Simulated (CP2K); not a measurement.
# C2H7NSSi (SMILES NC(=S)C[SiH3]): a chain of runs, part 2 of 3

CP2K 2026.2. The steps go on from the part before.

### Step 3. A geometry optimisation at PM6 (run 2)

The input, molecule.xyz:

```xyz
12

N      0.135300     1.657440     0.905990
C      0.577410     0.387510     0.903920
S      2.132300     0.051780     1.315230
C     -0.370770    -0.656950     0.463600
Si    -0.237260    -0.898190    -1.438160
H      0.141181     2.221882     1.738720
H     -0.210460     2.052894     0.047574
H     -0.121830    -1.599180     0.947590
H     -1.394350    -0.390190     0.731930
H      1.121380    -1.289910    -1.786590
H     -1.211760    -1.926630    -1.800840
H     -0.591100     0.379180    -2.065190
```

The input, job.inp:

```
&GLOBAL
  PROJECT_NAME job
  RUN_TYPE GEO_OPT
  PRINT_LEVEL LOW
&END GLOBAL

&FORCE_EVAL
  METHOD Quickstep
  &DFT
    &QS
      METHOD PM6
      EPS_DEFAULT 1.0E-10
      &SE
        &COULOMB
          CUTOFF [angstrom] 50
          RC_RANGE [angstrom] 0
        &END COULOMB
        &EXCHANGE
          CUTOFF [angstrom] 50
          RC_RANGE [angstrom] 0
        &END EXCHANGE
      &END SE
    &END QS
    # isolated system
    &POISSON
      PERIODIC NONE
      POISSON_SOLVER ANALYTIC
    &END POISSON
    &SCF
      SCF_GUESS ATOMIC
      EPS_SCF 1.0E-07
      MAX_SCF 80
      ADDED_MOS 2
      &DIAGONALIZATION
        ALGORITHM STANDARD
      &END DIAGONALIZATION
      &MIXING
        METHOD DIRECT_P_MIXING
        ALPHA 0.4
      &END MIXING
    &END SCF
    &PRINT
      &MOMENTS
        PERIODIC F
        REFERENCE COM
        MAX_MOMENT 1
      &END MOMENTS
      &MULLIKEN OFF
      &END MULLIKEN
      &HIRSHFELD OFF
      &END HIRSHFELD
    &END PRINT
  &END DFT
  &SUBSYS
    # box in angstrom
    &CELL
      ABC 15.5 16.1 15.8
      PERIODIC NONE
    &END CELL
    &TOPOLOGY
      COORD_FILE_NAME molecule.xyz
      COORD_FILE_FORMAT XYZ
      &CENTER_COORDINATES
      &END CENTER_COORDINATES
    &END TOPOLOGY
  &END SUBSYS
&END FORCE_EVAL

# ionic moves
&MOTION
  &GEO_OPT
    OPTIMIZER LBFGS
    MAX_ITER 100
    MAX_FORCE 4.5E-04
    RMS_FORCE 3.0E-04
  &END GEO_OPT
  # extra output
  &PRINT
    &TRAJECTORY
      &EACH
        GEO_OPT 1
      &END EACH
    &END TRAJECTORY
    &FORCES ON
      &EACH
        GEO_OPT 1
      &END EACH
    &END FORCES
    &RESTART OFF
    &END RESTART
    &RESTART_HISTORY OFF
    &END RESTART_HISTORY
  &END PRINT
&END MOTION
```

Launch:

```bash
OMP_NUM_THREADS=1 cp2k.psmp -i job.inp > job.out 2>&1
```

Log:

```text
CP2K| version string:                                       CP2K version 2026.2
 CP2K| Input file name                                                   job.inp

 GLOBAL| Basis set file name                                           BASIS_SET
 GLOBAL| Potential file name                                           POTENTIAL
 GLOBAL| Coordinate file name                                       molecule.xyz
 GLOBAL| Method name                                                        CP2K
 GLOBAL| Project name                                                        job
 GLOBAL| Run type                                                        GEO_OPT
 GLOBAL| FFT library                                                       FFTW3
 GLOBAL| Diagonalization library                                       ScaLAPACK
 GLOBAL| Global print level                                                  LOW
 GLOBAL| Total number of message passing processes                             1
 GLOBAL| Number of threads for this process                                    1
 GLOBAL| CPU model name                          Intel(R) Xeon(R) Platinum 8488C

 GENERATE|  Preliminary Number of Bonds generated:                             0
 GENERATE|  Achieved consistency in connectivity generation.

                                   2008 - 2015

 SEMIEMPIRICAL|                             Coulomb Integral cutoff/taper values
 SEMIEMPIRICAL| Cutoff [a.u.]                                             94.486
 SEMIEMPIRICAL| Taper  [a.u.]                                             94.486
 SEMIEMPIRICAL| Range  [a.u.]                                              0.000

 SEMIEMPIRICAL|                            Exchange Integral cutoff/taper values
 SEMIEMPIRICAL| Cutoff [a.u.]                                             94.486
 SEMIEMPIRICAL| Taper  [a.u.]                                             94.486
 SEMIEMPIRICAL| Range  [a.u.]                                              0.000

 TOTAL NUMBERS AND MAXIMUM NUMBERS

  Total number of            - Atomic kinds:                                   5
                             - Atoms:                                         12
                             - Shell sets:                                    19
                             - Shells:                                        19
                             - Primitive Cartesian functions:                114
                             - Cartesian basis functions:                     39
                             - Spherical basis functions:                     37

  Maximum angular momentum of the orbital basis functions:                     2

 SCF PARAMETERS         Density guess:                                    ATOMIC
                        --------------------------------------------------------
                        max_scf:                                              80
                        max_scf_history:                                       0
                        max_diis:                                              4
                        --------------------------------------------------------
                        eps_scf:                                        1.00E-07
                        eps_scf_history:                                0.00E+00
                        eps_diis:                                       1.00E-01
                        eps_eigval:                                     1.00E-05
                        --------------------------------------------------------
                        level_shift [a.u.]:                             0.000000
                        added MOs                                         2    0
                        --------------------------------------------------------
                        Mixing method:                           DIRECT_P_MIXING
                        --------------------------------------------------------
                        No outer SCF

 *******************************************************************************
 ***                     STARTING GEOMETRY OPTIMIZATION                      ***
 ***                                 L-BFGS                                  ***
 *******************************************************************************

 L-BFGS| RUNNING THE L-BFGS-B CODE
 L-BFGS| Machine precision = 2.220D-16

 L-BFGS| N =           36    M =            5
 L-BFGS| This problem is unconstrained.

 L-BFGS| At X0         0 variables are exactly at the bounds

 --------------------------
 OPTIMIZATION STEP:      1
 --------------------------

 Extrapolation method: initial_guess

 Number of electrons:                                                         30
 Number of occupied orbitals:                                                 15
 Number of molecular orbitals:                                                17

 Number of orbital functions:                                                 37
 Number of independent orbital functions:                                     37

 SCF WAVEFUNCTION OPTIMIZATION

[... 46 lines left out ...]
 SE_DIPOLE| Moment [Debye]          3.86021579      -1.06154319       1.48200705
[... 118 lines left out ...]
  *** SCF run converged in    30 steps ***
[... 34 lines left out ...]
 OPT| RMS step size is converged                                              NO
[... 72 lines left out ...]
 SE_DIPOLE| Moment [Debye]          3.62895090      -0.69591749       1.18872073
[... 47 lines left out ...]
  Step     Update method      Time    Convergence         Total energy    Change
[... 68 lines left out ...]
 OPT| Convergence limit for RMS step size                           0.0015000000
[... 68 lines left out ...]
 SE_DIPOLE| Moment [a.u.]           1.48068817      -0.41034445       0.45330925
[... 29 lines left out ...]
 OPT| RMS gradient is converged                                               NO
[... 74 lines left out ...]
 OPT| Maximum step size is converged                                          NO
[... 76 lines left out ...]
 SE_DIPOLE| Dipole type                                             non-periodic
[... 29 lines left out ...]
 OPT| Convergence limit for RMS gradient                            0.0003000000
[... 108 lines left out ...]
  *** SCF run converged in    29 steps ***
[... 34 lines left out ...]
 OPT| RMS step size is converged                                              NO
[... 73 lines left out ...]
 SE_DIPOLE| Moment [Debye]          4.06372483      -1.18173280       2.31338472
[... 47 lines left out ...]
  Step     Update method      Time    Convergence         Total energy    Change
[... 60 lines left out ...]
 OPT| Convergence limit for RMS step size                           0.0015000000
[... 66 lines left out ...]
 SE_DIPOLE| Moment [a.u.]           1.60651315      -0.43962630       0.87659642
[... 29 lines left out ...]
 OPT| RMS gradient is converged                                               NO
[... 72 lines left out ...]
 OPT| Maximum step size is converged                                          NO
[... 73 lines left out ...]
 SE_DIPOLE| Dipole type                                             non-periodic
[... 29 lines left out ...]
 OPT| Convergence limit for RMS gradient                 
[... 46 lines left out ...]
 OPT| Convergence limit for RMS step size                           0.0015000000
[... 63 lines left out ...]
 SE_DIPOLE| Moment [a.u.]           1.85740283      -0.59050603       0.27630775
[... 71 lines left out ...]
 OPT| Total energy [hartree]                                      -28.1983341194
[... 67 lines left out ...]
  Total energy [eV]:                                         -767.31577736324857
[... 30 lines left out ...]
 OPT| Convergence limit for maximum gradient                        0.0004500000
[... 61 lines left out ...]
 SE_DIPOLE| Derivative [a.u.]       0.00000000       0.00000000       0.00000000
[... 73 lines left out ...]
  *** SCF run converged in    24 steps ***
[... 34 lines left out ...]
 OPT| RMS step size is converged                                              NO
[... 62 lines left out ...]
 SE_DIPOLE| Moment [Debye]          4.73075286      -1.51260245       0.66576209
[... 47 lines left out ...]
  Step     Update method      Time    Convergence         Total energy    Change
[... 55 lines left out ...]
 OPT| Convergence limit for RMS step size                           0.0015000000
[... 62 lines left out ...]
 SE_DIPOLE| Moment [a.u.]           1.86377846      -0.59313285       0.24610806
[... 29 lines left out ...]
 OPT| RMS gradient is converged                                              YES
[... 71 lines left out ...]
 OPT| Maximum step size is converged                                          NO
[... 63 lines left out ...]
 SE_DIPOLE| Dipole type                                             non-periodic
[... 29 lines left out ...]
 OPT| Convergence limit for RMS gradient                            0.0003000000
[... 70 lines left out ...]
 OPT| Convergence limit for maximum step size                       0.0030000000
[... 60 lines left out ...]
  Heat of formation [kcal/mol]:                                 1.25206563738446
[... 28 lines left out ...]
 OPT| Maximum gradient is converged                                           NO
[... 66 lines left out ...]
 OPT| Total energy [hartree]                                      -28.1983695550
[... 64 lines left out ...]
  Total energy [eV]:                                         -767.31671492994781
[... 30 lines left out ...]
 OPT| Convergence limit for maximum gradient                        0.0004500000
[... 70 lines left out ...]
 SE_DIPOLE| Derivative [a.u.]       0.00000000       0.00000000       0.00000000
[... 1 line left out ...]
 ENERGY| Total FORCE_EVAL ( QS ) energy [hartree]            -28.198374772406012

 L-BFGS| At iterate   71    f= -2.81984D+01    |proj g|=  3.20016D-04

 OPT| **************************************************************************
 OPT| Step number                                                             71
 OPT| Optimization method                                                  LBFGS
 OPT| Total energy [hartree]                                      -28.1983747724
 OPT| Effective energy change [hartree]                            -0.0000031286
 OPT| Decrease in energy                                                     YES
 OPT| Used time [s]                                                        0.072
 OPT|
 OPT| Maximum step size                                             0.0017765287
 OPT| Convergence limit for maximum step size                       0.0030000000
 OPT| Maximum step size is converged                                         YES
 OPT|
 OPT| RMS step size                                                 0.0006273308
 OPT| Convergence limit for RMS step size                           0.0015000000
 OPT| RMS step size is converged                                             YES
 OPT|
 OPT| Maximum gradient                                              0.0003200160
 OPT| Convergence limit for maximum gradient                        0.0004500000
 OPT| Maximum gradient is converged                                          YES
 OPT|
 OPT| RMS gradient                                                  0.0001312412
 OPT| Convergence limit for RMS gradient                            0.0003000000
 OPT| RMS gradient is converged                                              YES
 OPT| **************************************************************************
 OPT| Estimated peak process memory after this step [MiB]                    189

 *******************************************************************************
 ***                    GEOMETRY OPTIMIZATION COMPLETED                      ***
 *******************************************************************************

 write_final_structure: Optimization converged, writing XYZ file gladly:
  job-FINAL-1_71.xyz

 write_final_structure: Optimization converged, writing CIF file gladly:
  job-FINAL-1_71.cif

 write_final_structure: Done!

                    Reevaluating energy at the minimum

 Extrapolation method: ASPC

 Number of electrons:                                                         30
 Number of occupied orbitals:                                                 15
 Number of molecular orbitals:                                                17

 Number of orbital functions:                                                 37
 Number of independent orbital functions:                                     37

 SCF WAVEFUNCTION OPTIMIZATION

  Step     Update method      Time    Convergence         Total energy    Change
  ------------------------------------------------------------------------------
     1 P_Mix/Diag. 0.40E+00    0.0     0.00232984       -28.1983189547 -2.82E+01
     2 P_Mix/Diag. 0.40E+00    0.0     0.00183952       -28.1983333006 -1.43E-05
     3 DIIS/Diag.  0.26E-03    0.0     0.00270520       -28.1983448309 -1.15E-05
     4 DIIS/Diag.  0.12E-03    0.0     0.00039499       -28.1983744379 -2.96E-05
     5 DIIS/Diag.  0.20E-03    0.0     0.00027737       -28.1983740500  3.88E-07
     6 DIIS/Diag.  0.15E-03    0.0     0.00108200       -28.1983743161 -2.66E-07
     7 DIIS/Diag.  0.31E-04    0.0     0.00018604       -28.1983747584 -4.42E-07
     8 DIIS/Diag.  0.19E-04    0.0     0.00013128       -28.1983747685 -1.01E-08
     9 DIIS/Diag.  0.87E-05    0.0     0.00007815       -28.1983747716 -3.14E-09
    10 DIIS/Diag.  0.21E-05    0.0     0.00001649       -28.1983747723 -7.30E-10
    11 DIIS/Diag.  0.78E-06    0.0     0.00000247       -28.1983747724 -6.93E-11
    12 DIIS/Diag.  0.55E-06    0.0     0.00000097       -28.1983747724 -7.11E-12
    13 DIIS/Diag.  0.46E-06    0.0     0.00000059       -28.1983747724 -1.73E-12
    14 DIIS/Diag.  0.41E-06    0.0     0.00000193       -28.1983747724 -7.82E-13
    15 DIIS/Diag.  0.23E-06    0.0     0.00000101       -28.1983747724 -1.82E-12
    16 DIIS/Diag.  0.32E-06    0.0     0.00000048       -28.1983747724  7.46E-13
    17 DIIS/Diag.  0.27E-06    0.0     0.00000038       -28.1983747724 -4.55E-13
    18 DIIS/Diag.  0.24E-06    0.0     0.00000035       -28.1983747724 -2.20E-13
    19 DIIS/Diag.  0.20E-06    0.0     0.00000010       -28.1983747724 -2.98E-13

  *** SCF run converged in    19 steps ***

  Core-core repulsion energy [eV]:                           2070.53039823071686
  Core Hamiltonian energy [eV]:                             -1195.42084167931648
  Two-electron integral energy [eV]:                        -3284.85271322871995
  Electronic energy [eV]:                                   -2837.84719829367668

  Total energy [eV]:                                         -767.31680006295960

  Atomic reference energy [eV]:                               767.37082910347044
  Heat of formation [kcal/mol]:                                 1.24593937172833

 SE_DIPOLE| Dipole type                                             non-periodic
 SE_DIPOLE| Moment [a.u.]           1.87497011      -0.57668330       0.21746452
 SE_DIPOLE| Moment [Debye]          4.76569820      -1.46578261       0.55273963
 SE_DIPOLE| Derivative [a.u.]       0.00000000       0.00000000       0.00000000

 ENERGY| Total FORCE_EVAL ( QS ) energy [hartree]            -28.198374772405508

 MEMORY| Estimated peak process memory [MiB]                                 189

 -------------------------------------------------------------------------------
 -                                                                             -
 -                                T I M I N G                                  -
 -                                                                             -
 -------------------------------------------------------------------------------
 SUBROUTINE                       CALLS  ASD         SELF TIME        TOTAL TIME
                                MAXIMUM       AVERAGE  MAXIMUM  AVERAGE  MAXIMUM
 CP2K                                 1  1.0    0.003    0.003    4.961    4.961
 cp_geo_opt                           1  2.0    0.000    0.000    4.951    4.951
 geoopt_lbfgs                         1  3.0    0.002    0.002    4.951    4.951
 cp_eval_at                          77  5.0    0.023    0.023    4.908    4.908
 cp_opt_gopt_step                    71  4.0    0.011    0.011    4.908    4.908
 qs_forces                           76  6.0    0.008    0.008    4.842    4.842
 qs_energies                         77  7.0    0.004    0.004    4.538    4.538
 scf_env_do_scf                      77  8.0    0.003    0.003    4.257    4.257
 scf_env_do_scf_inner_loop         1731  9.0    0.090    0.090    4.254    4.254
 qs_scf_new_mos                    1731 10.0    0.020    0.020    2.994    2.994
 calculate_dm_sparse               1807 11.0    0.010    0.010    1.665    1.665
 cp_dbcsr_plus_fm_fm_t             1807 12.0    0.022    0.022    1.650    1.650
 dbcsr_multiply_generic            1807 13.0    0.060    0.060    1.207    1.207
 rebuild_ks_matrix                 1807 10.9    0.004    0.004    1.138    1.138
 build_se_fock_matrix              1807 11.9    0.048    0.048    1.135    1.135
 -------------------------------------------------------------------------------

 -------------------------------------------------------------------------------
```

It took 6 s on 1 thread of Intel Xeon Platinum 8488C (Sapphire Rapids), shared host; peak memory 0.19 GiB.

Step by step:

| step | energy from the first frame kept (eV) |
| --- | --- |
| 0 | 0.0000 |
| 3 | -0.1702 |
| 6 | -0.3776 |
| 9 | -0.6699 |
| 12 | -0.7179 |
| 15 | -0.7371 |
| 18 | -0.7424 |
| 21 | -0.7441 |
| 24 | -0.7459 |
| 27 | -0.7474 |
| 30 | -0.7497 |
| 33 | -0.7516 |
| 36 | -0.7528 |
| 39 | -0.7533 |
| 42 | -0.7547 |
| 45 | -0.7571 |
| 48 | -0.7602 |
| 51 | -0.7611 |
| 54 | -0.7616 |
| 57 | -0.7621 |
| 60 | -0.7623 |
| 63 | -0.7626 |
| 66 | -0.7629 |
| 69 | -0.7631 |
| 71 | -0.7633 |

After the run. Bond lengths: N1–C2 1.365 Å, C2–S3 1.667 Å, C2–C4 1.472 Å, C4–Si5 1.897 Å, N1–H6 1.014 Å, N1–H7 1.006 Å, C4–H8 1.126 Å, C4–H9 1.113 Å, Si5–H10 1.479 Å, Si5–H11 1.482 Å, Si5–H12 1.481 Å. Some angles: N1–C2–S3 118.0°, N1–C2–C4 119.2°, S3–C2–C4 122.8°, C2–C4–Si5 112.2°, C2–N1–H6 120.3°, C2–N1–H7 123.3°, C2–C4–H8 109.7°, C2–C4–H9 114.5°, Si5–C4–H8 105.5°, Si5–C4–H9 109.8°.

(Part 2 of 3 ends here.)
